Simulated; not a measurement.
# PtCl4: a trial structure relaxed

Where does this trial cell of PtCl4 go when cell and atoms are let free?

Method: DFT PBE, scalar-relativistic, plane waves, PAW.

## (1) The structure to begin with

It takes space group P4/mmm (No. 123, tetragonal). Conventional cell: a = 4.234 Å, b = 4.234 Å, c = 5.987 Å, α = 90.00°, β = 90.00°, γ = 90.00°. Pt (site symmetry 4/mmm) is surrounded by 8 Cl at 2.59 Å. Cl (site symmetry 2mm) is surrounded by 2 Pt at 2.59 Å.

Structure file:

```cif
data_structure
_symmetry_space_group_name_H-M 'P4/mmm'
_symmetry_Int_Tables_number 123
_cell_length_a 4.2336
_cell_length_b 4.2336
_cell_length_c 5.9872
_cell_angle_alpha 90.000
_cell_angle_beta 90.000
_cell_angle_gamma 90.000
_cell_volume 107.31
loop_
_atom_site_label
_atom_site_type_symbol
_atom_site_symmetry_multiplicity
_atom_site_Wyckoff_symbol
_atom_site_fract_x
_atom_site_fract_y
_atom_site_fract_z
_atom_site_occupancy
Pt1 Pt 1 a 0.00000 0.00000 0.00000 1
Cl1 Cl 4 i 0.50000 0.00000 0.25000 1
```

A structure generator made this guess: ordered vacancies on the cation sites of fluorite (P4/mmm, No. 123). The dimensions are guesses.

## (2) A first look at the guess

The input, input.yaml:

```yaml
crystal:
  lattice:
    - [4.23358805, 0.0, 0.0]
    - [0.0, 4.23358805, 0.0]
    - [0.0, 0.0, 5.98719764]
  atoms:
    - { symbol: Pt, position: [0.0, 0.0, 0.0] }
    - { symbol: Cl, position: [0.5, 0.0, 0.25] }
    - { symbol: Cl, position: [0.0, 0.5, 0.75] }
    - { symbol: Cl, position: [0.5, 0.0, 0.75] }
    - { symbol: Cl, position: [0.0, 0.5, 0.25] }
basis:
  ecutwfc: 420
kpoints:
  mp_grid: { grid: [4, 4, 4] }
hamiltonian:
  xc: pbe
scf:
  occupations: { method: gaussian, width: 0.1 }
  lower_state_search: "off"
output:
  forces: true
  stress: true
  eigenvalues: true
```

Run with:

```
$ dft run input.yaml --threads 1 --pin off --max-ram 2048MiB --backend cpu --events-out ev --progress --plain --runs-dir out
```

Standard output (excerpt; [...] marks lines left out):

```text
[...]
SCF converged after 7 iterations
Free energy (F): -16839.770980 eV
[...]
E sigma→0 (E₀):  -16839.759503 eV
Entropy (-TS):   -0.022955 eV (-4.591 meV/atom)
Fermi energy:    6.170981 eV
[...]
--- Forces (eV/Å), atoms counted from 1 ---
  atom   1  Pt     0.00000000     0.00000000     0.00000000
  atom   2  Cl     0.00000000     0.00000000    -0.33789543
  atom   3  Cl     0.00000000     0.00000000     0.33789543
  atom   4  Cl     0.00000000     0.00000000     0.33789543
  atom   5  Cl     0.00000000     0.00000000    -0.33789543
[...]
--- Stress (GPa, compression-positive) ---
        2.760965       0.000000       0.000000
        0.000000       2.760965       0.000000
        0.000000       0.000000       1.627807
  P = ⅓ Tr σ = 2.3832 GPa (23.832 kbar)
--- Band table (eV; the first three rows and the last of 18) ---
  k-point 0: bands = ["-92.6288", "-46.8285", "-46.8285", "-46.8039", "-10.0505", "-8.9976", "-8.3449", "-7.4437", "-0.0773", "0.5068", "0.5068", "1.0082", "1.5003", "1.5003", "3.4022", "3.4914", "4.7983", "4.7983", "4.8719", "4.9558", "4.9558", "5.8419", "5.9131", "6.8775", "6.8775", [...]
[...]
```

It took 3 s on 1 thread of Intel Xeon Platinum 8259CL at 2.50GHz (Skylake/Cascade Lake), shared host; peak memory 0.42 GiB.

The probe gives pressure 2.4 GPa, largest force 0.34 eV/Å, gap on this mesh none (metal). The relaxation goes to the converged mesh at once.

## (3) Spin check on a coarse mesh

input.yaml: that of step 2 with these lines changed.

```diff
@@ -6,3 +6,3 @@
   atoms:
-    - { symbol: Pt, position: [0.0, 0.0, 0.0] }
+    - { symbol: Pt, position: [0.0, 0.0, 0.0], spin: 1.0 }
     - { symbol: Cl, position: [0.5, 0.0, 0.25] }
@@ -24 +24,4 @@
   eigenvalues: true
+  populations: true
+magnetization:
+  spin_polarized: true
```

Run with:

```
$ dft run input.yaml --threads 1 --pin off --max-ram 2048MiB --backend cpu --events-out ev --progress --plain --runs-dir out
```

Standard output (excerpt; [...] marks lines left out):

```text
[...]
SCF converged after 17 iterations
Magnetization: 0.0000 μB (23.0000 up, 23.0000 down)
Absolute magnetization: 0.0000 μB (∫|ρ↑−ρ↓|, with the PAW one-centre terms)
Spin contamination: 0.0000 ħ² per cell (⟨S²⟩ above its minimum at these occupations)
[...]
        0.000000       2.760960       0.000000
        0.000000       0.000000       1.627731
  P = ⅓ Tr σ = 2.3832 GPa (23.832 kbar)
--- Band table (eV; the first three rows and the last of 36) ---
[...]
--- Löwdin populations: 5 sites ---
  site symbol       q [e]    m [muB]
     0     Pt     17.1650     0.0000
     1     Cl      7.1522     0.0000
     2     Cl      7.1522     0.0000
     3     Cl      7.1522     0.0000
     4     Cl      7.1522     0.0000
  spilling = 0.004918 (of n_electrons = 46.000000)
```

It took 15 s on 1 thread of Intel Xeon Platinum 8259CL at 2.50GHz (Skylake/Cascade Lake), shared host; peak memory 0.45 GiB.

By site:

| atom | Löwdin electrons |
| --- | --- |
| Pt1 | 17.16 |
| Cl2 | 7.15 |
| Cl3 | 7.15 |
| Cl4 | 7.15 |
| Cl5 | 7.15 |

The Löwdin counts miss 0.23 of the 46 electrons, which the atomic orbitals do not span, so they are no charges.

The same cell is solved with trial moments on Pt. The largest site moment that stays is 0.00 μB and the cell's total 0.00 μB. The workflow keeps spin only above 0.25 μB on a site, so the next run goes without spin.

(Continued in part 2 of 3.)
